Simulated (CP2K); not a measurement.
# BSnSi2H9 (SMILES [BH2][SnH2][SiH2][SiH3]), step by step

Wanted: a geometry optimisation (GFN0-xTB), then the harmonic vibrations of BSnSi2H9. 

The calculation is run with CP2K 2026.2.

2 further runs of the same task are left out: 1 that didn't finish, 1 set aside as unsound or not needed.

## (1) The system as given

BSnSi2H9 has 13 atoms, charge 0, and is taken as a singlet. As SMILES, `[BH2][SnH2][SiH2][SiH3]`. All atoms were displaced at random from a relaxed shape. The run starts from this shape.

Bond lengths: B1–Sn2 2.241 Å, Sn2–Si3 2.390 Å, Si3–Si4 2.216 Å, B1–H5 1.237 Å, B1–H6 1.176 Å, Sn2–H7 1.778 Å, Sn2–H8 1.723 Å, Si3–H9 1.495 Å, Si3–H10 1.492 Å, Si4–H11 1.525 Å, Si4–H12 1.451 Å, Si4–H13 1.450 Å. Some angles: B1–Sn2–Si3 106.8°, Sn2–Si3–Si4 110.7°, B1–Sn2–H7 106.1°, B1–Sn2–H8 106.8°, Si3–Sn2–H7 113.3°, Si3–Sn2–H8 114.6°, Sn2–B1–H5 123.0°, Sn2–B1–H6 121.9°, Sn2–Si3–H9 109.6°, Sn2–Si3–H10 114.8°.

## (2) A geometry optimisation at GFN0-xTB (run 1)

calc.inp reads:

```
&GLOBAL
    PROJECT_NAME calc
    RUN_TYPE GEO_OPT
    PRINT_LEVEL LOW
&END GLOBAL

&FORCE_EVAL
    METHOD QUICKSTEP
    &DFT
        &QS
            METHOD XTB
            EPS_DEFAULT 1.0E-10
            &XTB
                GFN_TYPE 0
                CHECK_ATOMIC_CHARGES F
            &END XTB
        &END QS
        # no periodic images
        &POISSON
            PERIODIC NONE
            POISSON_SOLVER ANALYTIC
        &END POISSON
        # self-consistent field
        &SCF
            SCF_GUESS ATOMIC
            EPS_SCF 1.0E-07
            MAX_SCF 150
            ADDED_MOS 2
            &DIAGONALIZATION
                ALGORITHM STANDARD
            &END DIAGONALIZATION
            &MIXING
                METHOD DIRECT_P_MIXING
                ALPHA 0.4
            &END MIXING
        &END SCF
        &PRINT
            &MOMENTS
                PERIODIC F
                REFERENCE COM
                MAX_MOMENT 1
            &END MOMENTS
            &MULLIKEN OFF
            &END MULLIKEN
            &HIRSHFELD OFF
            &END HIRSHFELD
        &END PRINT
    &END DFT
    # atoms, cell and kinds
    &SUBSYS
        &CELL
            ABC 16.8 17.9 16.5
            PERIODIC NONE
        &END CELL
        &COORD
            B     -0.575262     2.376972    -0.276329
            Sn     1.156642     1.007826    -0.663872
            Si     0.804859    -0.946925     0.665969
            Si    -1.183877    -1.830745     0.250069
            H     -1.359993     2.738802    -1.161734
            H     -0.797191     2.809359     0.795007
            H      2.615522     1.914959    -0.206520
            H      1.196198     0.721195    -2.362833
            H      1.866808    -1.956197     0.366039
            H      0.928532    -0.732396     2.137291
            H     -1.356868    -3.094497     1.086431
            H     -1.267581    -2.162761    -1.160277
            H     -2.208318    -0.860361     0.584189
        &END COORD
        &TOPOLOGY
            &CENTER_COORDINATES
            &END CENTER_COORDINATES
        &END TOPOLOGY
    &END SUBSYS
&END FORCE_EVAL

&MOTION
    &GEO_OPT
        OPTIMIZER BFGS
        MAX_ITER 100
        MAX_FORCE 1.0E-04
        RMS_FORCE 6.7E-05
    &END GEO_OPT
    # extra output
    &PRINT
        &TRAJECTORY
            &EACH
                GEO_OPT 1
            &END EACH
        &END TRAJECTORY
        &FORCES ON
            &EACH
                GEO_OPT 1
            &END EACH
        &END FORCES
        &RESTART OFF
        &END RESTART
        &RESTART_HISTORY OFF
        &END RESTART_HISTORY
    &END PRINT
&END MOTION
```

The run is started by

```bash
OMP_NUM_THREADS=1 cp2k.psmp calc.inp > calc.out
```

Output:

```text
CP2K| version string:                                       CP2K version 2026.2
 CP2K| Input file name                                                  calc.inp

 GLOBAL| Basis set file name                                           BASIS_SET
 GLOBAL| Potential file name                                           POTENTIAL
 GLOBAL| Coordinate file name                                      __STD_INPUT__
 GLOBAL| Method name                                                        CP2K
 GLOBAL| Project name                                                       calc
 GLOBAL| Run type                                                        GEO_OPT
 GLOBAL| FFT library                                                       FFTW3
 GLOBAL| Diagonalization library                                       ScaLAPACK
 GLOBAL| Global print level                                                  LOW
 GLOBAL| Total number of message passing processes                             1
 GLOBAL| Number of threads for this process                                    1
 GLOBAL| CPU model name                                                  UNKNOWN

 GENERATE|  Preliminary Number of Bonds generated:                             0
 GENERATE|  Achieved consistency in connectivity generation.

 TOTAL NUMBERS AND MAXIMUM NUMBERS

  Total number of            - Atomic kinds:                                   4
                             - Atoms:                                         13
                             - Shell sets:                                    29
                             - Shells:                                        29
                             - Primitive Cartesian functions:                210
                             - Cartesian basis functions:                     52
                             - Spherical basis functions:                     49

  Maximum angular momentum of the orbital basis functions:                     2
                        added MOs                                         2    0
                        --------------------------------------------------------
                        No outer SCF

 BFGS| Use rational function optimization for step estimation:                NO
 BFGS| Use model Hessian for initial guess:                                  YES
 BFGS| Restart Hessian:                                                       NO
 BFGS| Trust radius:                                                       0.472

 *******************************************************************************
 ***                     STARTING GEOMETRY OPTIMIZATION                      ***
 ***                                   BFGS                                  ***
 *******************************************************************************
 EEQ| Molecular solver time[s]                                             0.000

 Extrapolation method: initial_guess

 Number of electrons:                                                         24
 Number of occupied orbitals:                                                 12
 Number of molecular orbitals:                                                14

 Number of orbital functions:                                                 49
 Number of independent orbital functions:                                     49

 Diagonalization                       Time:      0.00            -12.3659901418
  Core Hamiltonian energy:                                    -12.43755083561396
  Repulsive potential energy:                                   0.12981917591433
  SRB Correction energy:                                        0.00000000000000
  Charge equilibration energy:                                 -0.05358161776967
  Dispersion energy:                                           -0.00467686435918

  Total energy:                                               -12.36599014182847

 TB_DIPOLE| Dipole type                                             non-periodic
 TB_DIPOLE| Ref. Point [Bohr]      16.65380162      17.82960814      15.26009383
 TB_DIPOLE| Moment [a.u.]          -1.25247247      -0.10281214       0.62640117
 TB_DIPOLE| Moment [Debye]         -3.18346717      -0.26132238       1.59215282
 TB_DIPOLE| Derivative [a.u.]       0.00000000       0.00000000       0.00000000
 EEQ| Molecular solver time[s]                                             0.000
 EEQ| Molecular solver time[s]                                             0.000

 ENERGY| Total FORCE_EVAL ( QS ) energy [hartree]            -12.365990141828473

 OPT| **************************************************************************
 OPT| Step number                                                              0
 OPT| Optimization method                                                   BFGS
 OPT| Total energy [hartree]                                      -12.3659901418
 OPT| Used time [s]                                                        0.012
 OPT| **************************************************************************
 OPT| Estimated peak process memory [MiB]                                    141

 --------------------------
 OPTIMIZATION STEP:      1
 --------------------------
 EEQ| Molecular solver time[s]                                             0.000

 Extrapolation method: ASPC

 Number of electrons:                                                         24
 Number of occupied orbitals:                                                 12
 Number of molecular orbitals:                                                14

[... 36 lines left out ...]
 OPT| Maximum step size is converged                                          NO
[... 61 lines left out ...]
 OPT| Convergence limit for maximum step size                       0.0030000000
[... 52 lines left out ...]
 OPT| Total energy [hartree]                                      -12.3908368660
[... 53 lines left out ...]
 TB_DIPOLE| Derivative [a.u.]       0.00000000       0.00000000       0.00000000
[... 61 lines left out ...]
 TB_DIPOLE| Moment [Debye]         -2.87997693       0.70462432       2.07323031
[... 61 lines left out ...]
 TB_DIPOLE| Moment [a.u.]          -1.17366528       0.26932917       0.80546674
[... 61 lines left out ...]
 TB_DIPOLE| Ref. Point [Bohr]      16.53746586      17.95787022      15.35446003
[... 61 lines left out ...]
 TB_DIPOLE| Dipole type                                             non-periodic
[... 60 lines left out ...]
  Total energy:                                               -12.39489613132699
[... 60 lines left out ...]
  Dispersion energy:                                           -0.00445843727097
[... 61 lines left out ...]
  Charge equilibration energy:                                 -0.05427133422137
[... 61 lines left out ...]
  SRB Correction energy:                                        0.00000000000000
[... 61 lines left out ...]
  Repulsive potential energy:                                   0.11513267372851
[... 61 lines left out ...]
  Core Hamiltonian energy:                                    -12.45424173471495
[... 43 lines left out ...]
 OPT| RMS gradient is converged                                               NO
[... 61 lines left out ...]
 OPT| Convergence limit for RMS gradient                            0.0000670000
[... 59 lines left out ...]
 OPT| Maximum gradient is converged                                           NO
[... 61 lines left out ...]
 OPT| Convergence limit for maximum gradient                        0.0001000000
[... 59 lines left out ...]
 OPT| RMS step size is converged                                              NO
[... 61 lines left out ...]
 OPT| Convergence limit for RMS step size                           0.0015000000
[... 59 lines left out ...]
 OPT| Maximum step size is converged                                          NO
[... 64 lines left out ...]
  Core Hamiltonian energy:                                    -12.45557147883436
[... 43 lines left out ...]
 OPT| RMS gradient is converged                                               NO
[... 61 lines left out ...]
 OPT| Convergence limit for RMS gradient                            0.0000670000
[... 59 lines left out ...]
 OPT| Maximum gradient is converged                                           NO
[... 61 lines left out ...]
 OPT| Convergence limit for maximum gradient                        0.0001000000
[... 59 lines left out ...]
 OPT| RMS step size is converged                                              NO
[... 61 lines left out ...]
 OPT| Convergence limit for RMS step size                           0.0015000000
[... 59 lines left out ...]
 OPT| Maximum step size is converged                                          NO
[... 61 lines left out ...]
 OPT| Convergence limit for maximum step size                       0.0030000000
[... 52 lines left out ...]
 OPT| Total energy [hartree]                                      -12.4007478701
[... 53 lines left out ...]
 TB_DIPOLE| Derivative [a.u.]       0.00000000       0.00000000       0.00000000
[... 61 lines left out ...]
 TB_DIPOLE| Moment [Debye]         -1.97284456       1.42896240       2.38644433
[... 61 lines left out ...]
 TB_DIPOLE| Moment [a.u.]          -0.78131160       0.55111767       0.93884548
[... 61 lines left out ...]
 TB_DIPOLE| Ref. Point [Bohr]      15.97016484      18.02702297      15.70136864
[... 61 lines left out ...]
 TB_DIPOLE| Dipole type                                             non-periodic
[... 60 lines left out ...]
  Total energy:                                               -12.40079425345163
[... 60 lines left out ...]
  Dispersion energy:                                           -0.00428567316873
[... 61 lines left out ...]
  Charge equilibration energy:                                 -0.05437600637303
[... 61 lines left out ...]
  SRB Correction energy:                                        0.00000000000000
[... 61 lines left out ...]
  Repulsive potential energy:                                   0.11352446687410
[... 61 lines left out ...]
  Core Hamiltonian energy:                                    -12.45566026537029
[... 43 lines left out ...]
 OPT| RMS gradient is converged                                              YES
[... 14 lines left out ...]
 Number of orbital functions:                                                 49
 Number of independent orbital functions:                                     49

 Diagonalization                       Time:      0.00            -12.4007964041
  Core Hamiltonian energy:                                    -12.45567187552127
  Repulsive potential energy:                                   0.11352909742225
  SRB Correction energy:                                        0.00000000000000
  Charge equilibration energy:                                 -0.05436830028358
  Dispersion energy:                                           -0.00428532571353

  Total energy:                                               -12.40079640409613

 TB_DIPOLE| Dipole type                                             non-periodic
 TB_DIPOLE| Ref. Point [Bohr]      15.97531910      18.02715789      15.71037684
 TB_DIPOLE| Moment [a.u.]          -0.77390837       0.52903409       0.94442031
 TB_DIPOLE| Moment [Debye]         -1.96707869       1.34467039       2.40047677
 TB_DIPOLE| Derivative [a.u.]       0.00000000       0.00000000       0.00000000
 EEQ| Molecular solver time[s]                                             0.000
 EEQ| Molecular solver time[s]                                             0.000

 ENERGY| Total FORCE_EVAL ( QS ) energy [hartree]            -12.400796404096129

 OPT| **************************************************************************
 OPT| Step number                                                             96
 OPT| Optimization method                                                   BFGS
 OPT| Total energy [hartree]                                      -12.4007964041
 OPT| Effective energy change [hartree]                            -0.0000000999
 OPT| Predicted energy change [hartree]                            -0.0000000722
 OPT| Scaling factor                                                0.0000000000
 OPT| Step size                                                     0.0024062246
 OPT| Trust radius                                                  0.4724315332
 OPT| Decrease in energy                                                     YES
 OPT| Used time [s]                                                        0.013
 OPT|
 OPT| Maximum step size                                             0.0024062246
 OPT| Convergence limit for maximum step size                       0.0030000000
 OPT| Maximum step size is converged                                         YES
 OPT|
 OPT| RMS step size                                                 0.0010260439
 OPT| Convergence limit for RMS step size                           0.0015000000
 OPT| RMS step size is converged                                             YES
 OPT|
 OPT| Maximum gradient                                              0.0000341598
 OPT| Convergence limit for maximum gradient                        0.0001000000
 OPT| Maximum gradient is converged                                          YES
 OPT|
 OPT| RMS gradient                                                  0.0000153041
 OPT| Convergence limit for RMS gradient                            0.0000670000
 OPT| RMS gradient is converged                                              YES
 OPT| **************************************************************************
 OPT| Estimated peak process memory after this step [MiB]                    142

 *******************************************************************************
 ***                    GEOMETRY OPTIMIZATION COMPLETED                      ***
 *******************************************************************************

 write_final_structure: Optimization converged, writing XYZ file gladly:
  calc-FINAL-1_96.xyz

 write_final_structure: Optimization converged, writing CIF file gladly:
  calc-FINAL-1_96.cif

 write_final_structure: Done!

                    Reevaluating energy at the minimum
 EEQ| Molecular solver time[s]                                             0.000

 Extrapolation method: ASPC

 Number of electrons:                                                         24
 Number of occupied orbitals:                                                 12
 Number of molecular orbitals:                                                14

 Number of orbital functions:                                                 49
 Number of independent orbital functions:                                     49

 Diagonalization                       Time:      0.00            -12.4007964041
  Core Hamiltonian energy:                                    -12.45567187552127
  Repulsive potential energy:                                   0.11352909742225
  SRB Correction energy:                                        0.00000000000000
  Charge equilibration energy:                                 -0.05436830028358
  Dispersion energy:                                           -0.00428532571353

  Total energy:                                               -12.40079640409613

 TB_DIPOLE| Dipole type                                             non-periodic
 TB_DIPOLE| Ref. Point [Bohr]      15.97531910      18.02715789      15.71037684
 TB_DIPOLE| Moment [a.u.]          -0.77390837       0.52903409       0.94442031
 TB_DIPOLE| Moment [Debye]         -1.96707869       1.34467039       2.40047677
 TB_DIPOLE| Derivative [a.u.]       0.00000000       0.00000000       0.00000000

 ENERGY| Total FORCE_EVAL ( QS ) energy [hartree]            -12.400796404096129

 MEMORY| Estimated peak process memory [MiB]                                 142

 -------------------------------------------------------------------------------
 -                                                                             -
 -                                T I M I N G                                  -
 -                                                                             -
 -------------------------------------------------------------------------------
 SUBROUTINE                       CALLS  ASD         SELF TIME        TOTAL TIME
                                MAXIMUM       AVERAGE  MAXIMUM  AVERAGE  MAXIMUM
 CP2K                                 1  1.0    0.003    0.003    1.265    1.265
 cp_geo_opt                           1  2.0    0.000    0.000    1.252    1.252
 geoopt_bfgs                          1  3.0    0.020    0.020    1.252    1.252
 cp_eval_at                          98  4.0    0.013    0.013    1.145    1.145
 qs_forces                           97  5.0    0.008    0.008    1.121    1.121
 qs_energies                         98  6.0    0.005    0.005    0.837    0.837
 build_gfn0_xtb_matrices            195  7.0    0.420    0.420    0.481    0.481
 init_scf_run                        98  7.0    0.001    0.001    0.341    0.341
 scf_env_initial_rho_setup           98  8.0    0.001    0.001    0.317    0.317
 wfi_extrapolate                     98  9.0    0.005    0.005    0.315    0.315
 dbcsr_multiply_generic             671 11.6    0.018    0.018    0.286    0.286
 qs_energies_init_hamiltonians       98  7.0    0.001    0.001    0.247    0.247
 cp_dbcsr_sm_fm_multiply            378 10.0    0.004    0.004    0.209    0.209
 cp_dbcsr_plus_fm_fm_t              293 10.0    0.003    0.003    0.206    0.206
 do_nonscf                           98  7.0    0.007    0.007    0.153    0.153
 -------------------------------------------------------------------------------

 -------------------------------------------------------------------------------
```

Wall time 1.5 s (1 thread of Arm Neoverse V1, shared host).

Steps, from the record of the run:

```tsv
step	energy from the first frame kept (eV)	largest force (eV/Å)
1	0.0000	2.7061
5	-0.4561	0.1545
9	-0.5019	0.2180
13	-0.5677	0.1971
17	-0.5916	0.0983
21	-0.6120	0.1388
25	-0.6230	0.1096
29	-0.6281	0.0504
33	-0.6318	0.0645
37	-0.6372	0.0802
41	-0.6404	0.0359
45	-0.6418	0.0219
49	-0.6436	0.0622
53	-0.6463	0.0643
57	-0.6513	0.0826
61	-0.6531	0.0374
65	-0.6554	0.0285
69	-0.6562	0.0268
73	-0.6570	0.0235
77	-0.6579	0.0687
81	-0.6600	0.0354
85	-0.6613	0.0317
89	-0.6623	0.0188
93	-0.6624	0.0052
97	-0.6624	0.0025
```

After the run. Bond lengths: B1–Sn2 2.226 Å, Sn2–Si3 2.596 Å, Si3–Si4 2.296 Å, B1–H5 1.179 Å, B1–H6 1.179 Å, Sn2–H7 1.748 Å, Sn2–H8 1.747 Å, Si3–H9 1.467 Å, Si3–H10 1.469 Å, Si4–H11 1.466 Å, Si4–H12 1.467 Å, Si4–H13 1.468 Å. Some angles: B1–Sn2–Si3 151.5°, Sn2–Si3–Si4 113.3°, B1–Sn2–H7 103.7°, B1–Sn2–H8 103.4°, Si3–Sn2–H7 97.5°, Si3–Sn2–H8 96.1°, Sn2–B1–H5 120.5°, Sn2–B1–H6 120.3°, Sn2–Si3–H9 109.0°, Sn2–Si3–H10 108.3°.

[end of part 1 of 2]
